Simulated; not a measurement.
**Zincblende CdSe, cell of 2 atoms**

Aim: the perfect cell at several levels of theory (PBEsol, HSE06 and r²SCAN), as the reference that defects and stacks are counted from.

All numbers are computed with the unnamed code (PAW, plane waves).

**1. The starting cell**

2 atoms (1 Cd, 1 Se); a = 4.299 Å, b = 4.299 Å, c = 4.299 Å, α = 60.00°, β = 60.00°, γ = 60.00°.

The runs, in order: (2) PBEsol single point at a 7×7×7 mesh, on 7 threads; (3) HSE06 single point at a 7×7×7 mesh, on 7 threads; (4) r²SCAN single point at a 7×7×7 mesh, on 7 threads.

**2. Single point with PBEsol**

Input file in.yaml:

```yaml
crystal:
  lattice:
    - [0.000000, 3.040000, 3.040000]
    - [3.040000, 0.000000, 3.040000]
    - [3.040000, 3.040000, 0.000000]
  atoms:
    - { symbol: Cd, position: [0.000000, 0.000000, 0.000000] }
    - { symbol: Se, position: [0.250000, 0.250000, 0.250000] }
kpoints:
  mp_grid: { grid: [7, 7, 7] }
  band_path: { path: [VBM, CBM], npoints: 2 }
hamiltonian:
  xc: pbesol
scf:
  occupations: { method: fermi_dirac, width: 0.01 }
output:
  forces: true
  eigenvalues: true
  stress: true
  populations: true
```

Standard output, cut to the lines that bear on the results:

```text
Pseudopotentials: kind: paw
Functional definition: PBEsol
[...]
Crystal: 2 atoms, lattice volume = 56.189 Å³
Basis set: ecut = 420 eV, 1067 PW (Γ), exchange–correlation on 60×60×60 points (8 copies of the dense FFT grid, shifted against one another)
Bands: 22, of which v1, the nominal top of the filled ones, is band 18 counted from 1 (17 counted from 0)
Symmetry: 24 space group operations
Space group: F-43m (ITA 216), of the structure as read, at distance tolerance 3.8e-5 Å
k-points: 20 of 343 (time reversal used)
[...]
SCF iter   1: F=—  HF=-13609.411344 eV  |F-HF|=—  |Δ(HF+E_count)|=         —  Δρ=4.30e-3  dr2=1.26e-2  ethr=1.77e-3  ⟨swp⟩=5.8  Hψ=1915  notcnv=0
[...]
SCF iter   6: F=-13609.407929 eV  HF=-13609.407929 eV  |F-HF|=1.83e-8  |Δ(HF+E_count)|=   2.70e-7  Δρ=7.59e-6  dr2=3.14e-8  ethr=2.78e-10  ⟨swp⟩=5.1  Hψ=1931  notcnv=0
[...]
NSCF: frozen V_eff on 16 k-points
NSCF: frozen V_eff on 16 k-points
NSCF: frozen V_eff on 7 k-points
NSCF: frozen V_eff on 2 k-points
NSCF: frozen V_eff on 2 k-points
NSCF: frozen V_eff on 2 k-points
NSCF: frozen V_eff on 2 k-points
NSCF: frozen V_eff on 2 k-points
NSCF: frozen V_eff on 2 k-points
NSCF: frozen V_eff on 3 k-points
SCF converged after 6 iterations
Free energy (F): -13609.407929 eV
[...]
E sigma→0 (E₀):  -13609.407929 eV
Fermi energy:    7.608221 eV
[...]
--- Forces (eV/Å), atoms counted from 1 ---
  atom   1  Cd     0.00000000    -0.00000000     0.00000000
  atom   2  Se    -0.00000000     0.00000000    -0.00000000
[...]
--- Stress (GPa, compression-positive) ---
        0.046540      -0.000000       0.000000
       -0.000000       0.046540       0.000000
       -0.000000       0.000000       0.046540
  P = ⅓ Tr σ = 0.0465 GPa (0.465 kbar)
--- Band table (eV; the first three rows and the last of 20) ---
  k-point 0: bands = ["-94.1452", "-55.2446", "-55.2446", "-55.2446", "-39.3668", "-39.3668", "-39.3668", "-39.3633", "-39.3633", "-5.2676", "-0.5513", "-0.5513", "-0.5513", "-0.1688", "-0.1688", "7.3616", "7.3616", "7.3616", "7.8438", "13.2286", "13.2286", "13.2286"]
[...]
--- Löwdin populations: 2 sites ---
  site symbol       q [e]
     0     Cd     18.7789
     1     Se     17.0222
  spilling = 0.005525 (of n_electrons = 36.000000)
```

Run time: 1 s. Hardware: 7 threads, shared host; peak memory 0.54 GiB.

At a 7×7×7 mesh the filled levels end at 7.362 eV and the empty ones begin at 7.844 eV, a spacing of 0.48 eV.

Between the zone's band edges, which the band path joins, the gap is 0.482 eV.

**3. HSE06 single point**

in.yaml, as its differences from that of step 2:

```diff
@@ -12,3 +12,3 @@
 hamiltonian:
-  xc: pbesol
+  xc: hse06
 scf:
@@ -18,3 +18,2 @@
   eigenvalues: true
-  stress: true
   populations: true
```

Standard output:

```text
Pseudopotentials: kind: paw
Functional definition: HSE06
  parameter a = 0.25
  parameter omega = 0.11/bohr
  exchange = pbe_x - a*pbe_x_sr(omega) + a*exact_x_sr(omega)
  correlation = pbe_c
Crystal: 2 atoms, lattice volume = 56.189 Å³
Basis set: ecut = 420 eV, 1067 PW (Γ), exchange–correlation on 60×60×60 points (8 copies of the dense FFT grid, shifted against one another)
Bands: 22, of which v1, the nominal top of the filled ones, is band 18 counted from 1 (17 counted from 0)
Symmetry: 24 space group operations
Space group: F-43m (ITA 216), of the structure as read, at distance tolerance 3.8e-5 Å
k-points: 20 of 343 (time reversal used)
Non-local potential: Cd, projectors of the file, l = 0: 3, l = 1: 2, l = 2: 2, l = 3: 1
Non-local potential: Se, projectors of the file, l = 0: 2, l = 1: 2, l = 2: 3, l = 3: 1
PAW form: soft (Blöchl's): semilocal exchange-correlation on the pseudo side does not see the compensation charge
PAW frozen core: Cd, regenerated for the run's functional, and the local potential with it (the file was generated under x = pbe(κ = 0.804, μ = 0.2195149727645171), c = pbe(β = 0.06672455060314922))
PAW frozen core: Se, regenerated for the run's functional, and the local potential with it (the file was generated under x = pbe(κ = 0.804, μ = 0.2195149727645171), c = pbe(β = 0.06672455060314922))
PAW one-centre angular grid: Cd, 590 points (default); XC on 64 Gauss nodes
PAW one-centre angular grid: Se, 590 points (default); XC on 64 Gauss nodes
Initial density: superposition of atomic densities (neutral atoms: chi_scale 0, normalization atom), corrected by the library's trained network
Initial wavefunctions: pseudopotential atomic-orbital guess
Functional: x = pbe(κ = 0.804, μ = 0.2195149727645171), c = pbe(β = 0.06672455060314922), warm-up for x = pbe(κ = 0.804, μ = 0.2195149727645171) + 0.25 (exact − pbe) at short range (hse, ω = 0.20786987370883472 Å⁻¹), c = pbe(β = 0.06672455060314922); HSE06 as pw.x's `hse` composes it (authors' and Libxc's form: `xc: wpbeh`)
SCF iter   1: F=—  HF=-13724.766329 eV  |F-HF|=—  |Δ(HF+E_count)|=         —  Δρ=1.31e-3  dr2=1.50e-3  ethr=1.77e-3  ⟨swp⟩=7.2  Hψ=1810  notcnv=0
preconditioner: auto → none  [insulator: Δε(μ)=0.597 eV  Ē_g=12.146 eV  σ=0.010 eV  W_gap=1.00  n_scr=14 (ndim 8)  ℏωp=21.0 eV  f_vac=0.201  D(μ)=0.00/eV (n_scr^D=0)]
iter 2 solved again at ethr=1.38e-7 eV; its pass at ethr=4.17e-6 eV (dr2=4.96e-5 eV) is discarded
SCF iter   2: F=—  HF=-13724.766059 eV  |F-HF|=—  |Δ(HF+E_count)|=   2.70e-4  Δρ=3.32e-4  dr2=4.92e-5  ethr=1.38e-7  ⟨swp⟩=3.0  Hψ=2133  notcnv=0  defer=1
SCF iter   3: F=-13724.766113 eV  HF=-13724.766089 eV  |F-HF|=2.41e-5  |Δ(HF+E_count)|=   2.98e-5  Δρ=1.50e-4  dr2=1.06e-5  ethr=1.37e-7  ⟨swp⟩=3.0  Hψ=1049  notcnv=0  defer=1
SCF 1 stopped early in 3 iterations: F = -13724.766113 eV  dr2 = 1.06e-5
Initial density: handed on by an earlier stage of this run
Initial wavefunctions: those handed on with the density
Functional: x = pbe(κ = 0.804, μ = 0.2195149727645171) + 0.25 (exact − pbe) at short range (hse, ω = 0.20786987370883472 Å⁻¹), c = pbe(β = 0.06672455060314922); HSE06 as pw.x's `hse` composes it (authors' and Libxc's form: `xc: wpbeh`)
Exchange kernel: α = 0.2500, screened, ω = 0.2079 Å⁻¹, Wigner–Seitz truncation, v(0) = 1046.9272 eV·Å³, q-mesh 7×7×7, nearest image of the exchange supercell L = 30.09 Å, pair-density grid 18×18×18, without the augmentation charges, whose exchange is taken in its separable form by FFT convolution over the k-point mesh (sized by the pseudopotential files, 24×24×24 at the most), smooth part of the e [...]
Frozen-core exchange: fock
SCF iter   1: F=—  HF=-13730.128170 eV  |F-HF|=—  |Δ(HF+E_count)|=         —  Δρ=6.25e-3  dr2=1.79e-2  ethr=2.95e-7  ⟨swp⟩=6.5  Hψ=2081  notcnv=0
preconditioner: auto → none  [insulator: Δε(μ)=1.492 eV  Ē_g=14.089 eV  σ=0.010 eV  W_gap=1.00  n_scr=14 (ndim 8)  ℏωp=21.0 eV  f_vac=0.200  D(μ)=0.00/eV (n_scr^D=0)]
SCF iter   2: F=—  HF=-13730.119446 eV  |F-HF|=—  |Δ(HF+E_count)|=   8.72e-3  Δρ=2.35e-3  dr2=1.89e-3  ethr=2.95e-7  ⟨swp⟩=4.0  Hψ=1598  notcnv=0
SCF iter   3: F=—  HF=-13730.128165 eV  |F-HF|=—  |Δ(HF+E_count)|=   8.72e-3  Δρ=1.57e-3  dr2=8.25e-4  ethr=2.95e-7  ⟨swp⟩=4.0  Hψ=1606  notcnv=0
SCF iter   4: F=—  HF=-13730.128025 eV  |F-HF|=—  |Δ(HF+E_count)|=   1.39e-4  Δρ=5.23e-4  dr2=1.02e-4  ethr=2.95e-7  ⟨swp⟩=3.0  Hψ=1213  notcnv=0
SCF iter   5: F=—  HF=-13730.128022 eV  |F-HF|=—  |Δ(HF+E_count)|=   3.61e-6  Δρ=3.26e-5  dr2=2.21e-5  ethr=1.95e-7  ⟨swp⟩=2.0  Hψ=800  notcnv=0
SCF iter   6: F=—  HF=-13730.128177 eV  |F-HF|=—  |Δ(HF+E_count)|=   1.56e-4  Δρ=1.49e-4  dr2=1.16e-5  ethr=2.22e-9  ⟨swp⟩=4.0  Hψ=1597  notcnv=0
SCF iter   7: F=-13730.128173 eV  HF=-13730.128173 eV  |F-HF|=1.07e-7  |Δ(HF+E_count)|=   3.93e-6  Δρ=1.89e-5  dr2=7.13e-7  ethr=2.22e-9  ⟨swp⟩=4.0  Hψ=1180  notcnv=0
SCF 2 stopped early in 7 iterations: F = -13730.128173 eV  dr2 = 7.13e-7
hybrid outer 1: dexx = +9.948e-3 eV, tail = 6.30e-5 eV
SCF iter   1: F=—  HF=-13730.128404 eV  |F-HF|=—  |Δ(HF+E_count)|=         —  Δρ=5.00e-5  dr2=5.27e-7  ethr=8.74e-7  ⟨swp⟩=3.8  Hψ=938  notcnv=0
preconditioner: auto → none  [insulator: Δε(μ)=1.548 eV  Ē_g=14.032 eV  σ=0.010 eV  W_gap=1.00  n_scr=14 (ndim 8)  ℏωp=21.0 eV  f_vac=0.207  D(μ)=0.00/eV (n_scr^D=0)]
SCF iter   2: F=—  HF=-13730.128405 eV  |F-HF|=—  |Δ(HF+E_count)|=   5.76e-7  Δρ=1.56e-5  dr2=6.89e-8  ethr=1.34e-9  ⟨swp⟩=4.0  Hψ=1400  notcnv=0
SCF iter   3: F=-13730.128405 eV  HF=-13730.128405 eV  |F-HF|=1.88e-8  |Δ(HF+E_count)|=   5.70e-9  Δρ=3.43e-6  dr2=4.31e-8  ethr=9.18e-11  ⟨swp⟩=3.0  Hψ=1086  notcnv=0
SCF 3 converged in 3 iterations: F = -13730.128405 eV  dr2 = 4.31e-8
  Residual-converged pass: ⟨swp⟩=2.0  Hψ=791  notcnv=0  max |occ|·‖R‖ = 5.2e-6 eV (tolerance 6.7e-6 eV)  dr2=4.32e-8  dr2_onsite=2.25e-8  max |Δocc| = 0.0e0
[... from here the SCF cycle lines were not kept, up to the last twenty ...]
hybrid outer 2: dexx = +3.949e-7 eV, tail = 1.59e-7 eV, Δε = 2.60e-3 eV (about 2.06e-4 eV left of the loop's levels)
NSCF: frozen V_eff on 16 k-points
NSCF: frozen V_eff on 16 k-points
NSCF: frozen V_eff on 7 k-points
NSCF: frozen V_eff on 2 k-points
NSCF: frozen V_eff on 2 k-points
NSCF: frozen V_eff on 2 k-points
NSCF: frozen V_eff on 2 k-points
NSCF: frozen V_eff on 2 k-points
NSCF: frozen V_eff on 2 k-points
NSCF: frozen V_eff on 3 k-points
hybrid SCF converged: 2 outer / 10 inner (+3 warm-up), last move |dexx| = 3.95e-7 eV, tail = 1.59e-7 eV
Stability not checked: this state was not tested for a lower state beside it, because the functional holds exact exchange (a hybrid, or Hartree-Fock), whose exchange loop this test does not read (fock_operator; see scf.lower_state_search)
Free energy (F): -13730.128405 eV
Harris-Foulkes:  -13730.128405 eV  (|F-HF|=1.88e-8)
Internal energy: -13730.128405 eV  (E = F + TS)
E sigma→0 (E₀):  -13730.128405 eV
Fermi energy:    7.694881 eV
--- Per-component energies (eV) ---
  E_band       = -994.442060
  E_kinetic    = 624.271192
  E_local      = -6376.973986  (includes V_loc(G=0)·N_el)
  E_nonlocal   = -562.149349
  E_hartree    = 3036.056471
  E_xc         = -224.805467
  E_vxc        = -254.181196  (∫ρ·V_xc dr)
  E_exx        = -156.647745  (= α·E_x^exact, valence–valence)
  E_paw        = -5898.811639  (= ΣΔE_a)
  E_vpaw       = -184.232447  (= ΣTr[D̂ρ^β])
  E_aug_tail   = -0.000592  (compensation charges beyond the density's cutoff)
  E_ewald      = -4169.394306
  E_core_change = -1.672985  (= ΣΔE_core)
  E_smearing   = -0.000000  (= −TS)
  E_closure    = 0.000001  (closes the sum)
  Σ components = -13730.128405   (vs F -13730.128405, Δ=0.00e0)
--- Forces (eV/Å), atoms counted from 1 ---
  atom   1  Cd     0.00000000    -0.00000000    -0.00000000
  atom   2  Se    -0.00000000     0.00000000     0.00000000
  max |Σ_I F_I| component: 5.55e-17 eV/Å
--- Band table (eV; the first three rows and the last of 20) ---
  k-point 0: bands = ["-99.8270", "-59.5554", "-59.5554", "-59.5554", "-43.3352", "-43.3352", "-43.3352", "-43.3312", "-43.3312", "-6.7782", "-2.2638", "-2.2638", "-2.2638", "-1.8840", "-1.8840", "6.9154", "6.9154", "6.9154", "8.4635", "13.8920", "13.8920", "13.8920"]
  k-point 1: bands = ["-99.8270", "-59.5554", "-59.5554", "-59.5554", "-43.3353", "-43.3352", "-43.3352", "-43.3312", "-43.3312", "-6.7022", "-2.2421", "-2.2421", "-2.1902", "-1.8852", "-1.8852", "5.5297", "6.7450", "6.7450", "9.5453", "13.6399", "14.1652", "14.1652"]
  k-point 2: bands = ["-99.8270", "-59.5554", "-59.5554", "-59.5553", "-43.3353", "-43.3353", "-43.3353", "-43.3312", "-43.3312", "-6.5308", "-2.1988", "-2.1988", "-1.9464", "-1.8801", "-1.8801", "3.7005", "6.3985", "6.3985", "10.2670", "14.1514", "14.4727", "14.4727"]
  k-point 19: bands = ["-99.8271", "-59.5555", "-59.5553", "-59.5551", "-43.3353", "-43.3353", "-43.3353", "-43.3312", "-43.3311", "-6.2598", "-2.0923", "-2.0657", "-1.9271", "-1.8734", "-1.3521", "2.6976", "4.2621", "5.0150", "12.3901", "13.3224", "14.8222", "15.9026"]
--- Löwdin populations: 2 sites ---
  site symbol       q [e]
     0     Cd     18.7194
     1     Se     17.0978
  spilling = 0.005077 (of n_electrons = 36.000000)
```

It took 3.3 min on 7 threads, shared host; peak memory 3 GiB.

Top filled level 6.915 eV, lowest empty level 8.464 eV: 1.55 eV apart at a 7×7×7 mesh.

Between the zone's band edges, which the band path joins, the gap is 1.548 eV.

**4. r²SCAN single point**

in.yaml, as its differences from that of step 3:

```diff
@@ -12,3 +12,3 @@
 hamiltonian:
-  xc: hse06
+  xc: r2scan
 scf:
```

Standard output:

```text
Pseudopotentials: kind: paw
Functional definition: r2SCAN
  parameter k0 = 0.174
  parameter k1 = 0.065
  parameter a1 = 4.9479
  exchange = r2scan_x(k0 = k0, k1 = k1, a1 = a1)
  correlation = r2scan_c
Crystal: 2 atoms, lattice volume = 56.189 Å³
Basis set: ecut = 500 eV, 1411 PW (Γ), exchange–correlation on 128×128×128 points (64 copies of the dense FFT grid, shifted against one another)
Bands: 22, of which v1, the nominal top of the filled ones, is band 18 counted from 1 (17 counted from 0)
Symmetry: 24 space group operations
Space group: F-43m (ITA 216), of the structure as read, at distance tolerance 3.8e-5 Å
k-points: 20 of 343 (time reversal used)
Non-local potential: Cd, projectors of the file, l = 0: 3, l = 1: 2, l = 2: 2, l = 3: 1
Non-local potential: Se, projectors of the file, l = 0: 2, l = 1: 2, l = 2: 3, l = 3: 1
PAW form: soft (Blöchl's): semilocal exchange-correlation on the pseudo side does not see the compensation charge
PAW frozen core: Cd, regenerated for the run's functional (the file was generated under x = pbe(κ = 0.804, μ = 0.2195149727645171), c = pbe(β = 0.06672455060314922))
PAW frozen core: Se, regenerated for the run's functional (the file was generated under x = pbe(κ = 0.804, μ = 0.2195149727645171), c = pbe(β = 0.06672455060314922))
PAW one-centre angular grid: Cd, 590 points (default); XC on 160 Gauss nodes
PAW one-centre angular grid: Se, 590 points (default); XC on 160 Gauss nodes
Initial density: superposition of atomic densities (neutral atoms: chi_scale 0, normalization atom), corrected by the library's trained network
Initial wavefunctions: pseudopotential atomic-orbital guess
Functional: x = r2scan, c = r2scan; τ floored in thin density (d = 2e-4 eV/Å³)
SCF iter   1: F=—  HF=-13747.819422 eV  |F-HF|=—  |Δ(HF+E_count)|=         —  Δρ=5.24e-3  dr2=9.46e-3  dr2_τ=1.53e-2  ethr=1.77e-3  ⟨swp⟩=6.0  Hψ=1934  notcnv=0
preconditioner: auto → none  [insulator: Δε(μ)=1.102 eV  Ē_g=12.856 eV  σ=0.010 eV  W_gap=1.00  n_scr=14 (ndim 8)  ℏωp=21.0 eV  f_vac=0.202  D(μ)=0.00/eV (n_scr^D=0)  ε∞_Penn≈3.7]
SCF iter   2: F=—  HF=-13747.827858 eV  |F-HF|=—  |Δ(HF+E_count)|=   8.44e-3  Δρ=2.49e-3  dr2=1.30e-3  dr2_τ=4.22e-4  ethr=2.63e-5  ⟨swp⟩=3.0  Hψ=1025  notcnv=0
SCF iter   3: F=—  HF=-13747.828680 eV  |F-HF|=—  |Δ(HF+E_count)|=   8.23e-4  Δρ=8.77e-4  dr2=2.19e-4  dr2_τ=2.57e-5  ethr=3.61e-6  ⟨swp⟩=2.2  Hψ=640  notcnv=0
SCF iter   4: F=—  HF=-13747.828776 eV  |F-HF|=—  |Δ(HF+E_count)|=   9.59e-5  Δρ=8.19e-5  dr2=3.25e-6  dr2_τ=1.99e-7  ethr=6.09e-7  ⟨swp⟩=2.1  Hψ=765  notcnv=0
SCF iter   5: F=—  HF=-13747.828776 eV  |F-HF|=—  |Δ(HF+E_count)|=   4.21e-7  Δρ=2.87e-5  dr2=2.21e-7  dr2_τ=1.59e-8  ethr=9.04e-9  ⟨swp⟩=2.0  Hψ=729  notcnv=0
SCF iter   6: F=-13747.828776 eV  HF=-13747.828776 eV  |F-HF|=4.33e-9  |Δ(HF+E_count)|=   1.71e-7  Δρ=6.62e-6  dr2=1.81e-8  dr2_τ=2.87e-9  ethr=2.78e-10  ⟨swp⟩=5.0  Hψ=1833  notcnv=0
SCF 1 converged in 6 iterations: F = -13747.828776 eV  dr2 = 1.81e-8
NSCF: frozen V_eff on 16 k-points
NSCF: frozen V_eff on 16 k-points
NSCF: frozen V_eff on 7 k-points
NSCF: frozen V_eff on 2 k-points
NSCF: frozen V_eff on 2 k-points
NSCF: frozen V_eff on 2 k-points
NSCF: frozen V_eff on 2 k-points
NSCF: frozen V_eff on 2 k-points
NSCF: frozen V_eff on 2 k-points
NSCF: frozen V_eff on 3 k-points
SCF converged after 6 iterations
Free energy (F): -13747.828776 eV
Harris-Foulkes:  -13747.828776 eV  (|F-HF|=4.33e-9)
Internal energy: -13747.828776 eV  (E = F + TS)
E sigma→0 (E₀):  -13747.828776 eV
Fermi energy:    7.750516 eV
--- Per-component energies (eV) ---
  E_band       = -927.389427
  E_kinetic    = 624.760088
  E_local      = -6376.404709  (includes V_loc(G=0)·N_el)
  E_nonlocal   = -560.786402
  E_hartree    = 3034.473274
  E_xc         = -266.903045
  E_vxc        = -352.032278  (∫ρ·V_xc dr)
  E_paw        = -6031.243932  (= ΣΔE_a)
  E_vpaw       = -354.397574  (= ΣTr[D̂ρ^β])
  E_aug_tail   = -0.000204  (compensation charges beyond the density's cutoff)
  E_vtau       = 22.532031  (kinetic-family band-sum trace: ∫τ·v_τ [+ j·A + Jᵃ·Aᵃ] dr)
  E_ewald      = -4169.394306
  E_core_change = -2.329541  (= ΣΔE_core)
  E_smearing   = -0.000000  (= −TS)
  E_closure    = -0.000000  (closes the sum)
  Σ components = -13747.828776   (vs F -13747.828776, Δ=0.00e0)
--- Forces (eV/Å), atoms counted from 1 ---
  atom   1  Cd     0.00000000    -0.00000000    -0.00000000
  atom   2  Se    -0.00000000     0.00000000    -0.00000000
  max |Σ_I F_I| component: 7.86e-17 eV/Å
--- Band table (eV; the first three rows and the last of 20) ---
  k-point 0: bands = ["-97.2118", "-57.3720", "-57.3720", "-57.3720", "-40.1576", "-40.1576", "-40.1576", "-40.1529", "-40.1529", "-5.8154", "-1.0065", "-1.0065", "-1.0065", "-0.6099", "-0.6099", "7.1962", "7.1962", "7.1962", "8.2938", "13.6870", "13.6870", "13.6870"]
  k-point 1: bands = ["-97.2118", "-57.3721", "-57.3720", "-57.3720", "-40.1576", "-40.1576", "-40.1576", "-40.1529", "-40.1529", "-5.7444", "-0.9836", "-0.9836", "-0.9376", "-0.6107", "-0.6107", "5.8558", "7.0359", "7.0359", "9.3609", "13.4019", "13.9461", "13.9461"]
  k-point 2: bands = ["-97.2118", "-57.3722", "-57.3721", "-57.3721", "-40.1576", "-40.1576", "-40.1576", "-40.1528", "-40.1528", "-5.5829", "-0.9380", "-0.9380", "-0.7046", "-0.6045", "-0.6045", "4.1643", "6.7094", "6.7094", "10.0429", "13.8364", "14.2316", "14.2316"]
  k-point 19: bands = ["-97.2118", "-57.3723", "-57.3722", "-57.3721", "-40.1577", "-40.1576", "-40.1575", "-40.1529", "-40.1528", "-5.3229", "-0.8257", "-0.7968", "-0.6508", "-0.5982", "-0.1238", "3.2170", "4.6855", "5.3949", "12.1003", "12.9496", "14.5611", "15.6665"]
--- Löwdin populations: 2 sites ---
  site symbol       q [e]
     0     Cd     18.7279
     1     Se     17.0938
  spilling = 0.004952 (of n_electrons = 36.000000)
```

Run time: 2 s. Hardware: 7 threads, shared host; peak memory 0.68 GiB.

Top filled level 7.196 eV, lowest empty level 8.294 eV: 1.10 eV apart at a 7×7×7 mesh.

Between the zone's band edges, which the band path joins, the gap is 1.098 eV.

**5. Summary of results**

```
 level                     time  top filled to lowest empty (eV)  gap over the zone (eV)  energy (eV/atom)  pressure (GPa)
PBEsol      1 s (7 CPU threads)                             0.48                    0.48        -6804.7040            0.05
 HSE06  3.3 min (7 CPU threads)                             1.55                    1.55        -6865.0642               -
r²SCAN      2 s (7 CPU threads)                             1.10                    1.10        -6873.9144               -
```

At the same k points, PBEsol gives a spacing 1.07 eV smaller and r²SCAN gives a spacing 0.45 eV smaller than the 1.55 eV of HSE06. Spin–orbit coupling is left out, which matters for the band edges of the heavier elements here.
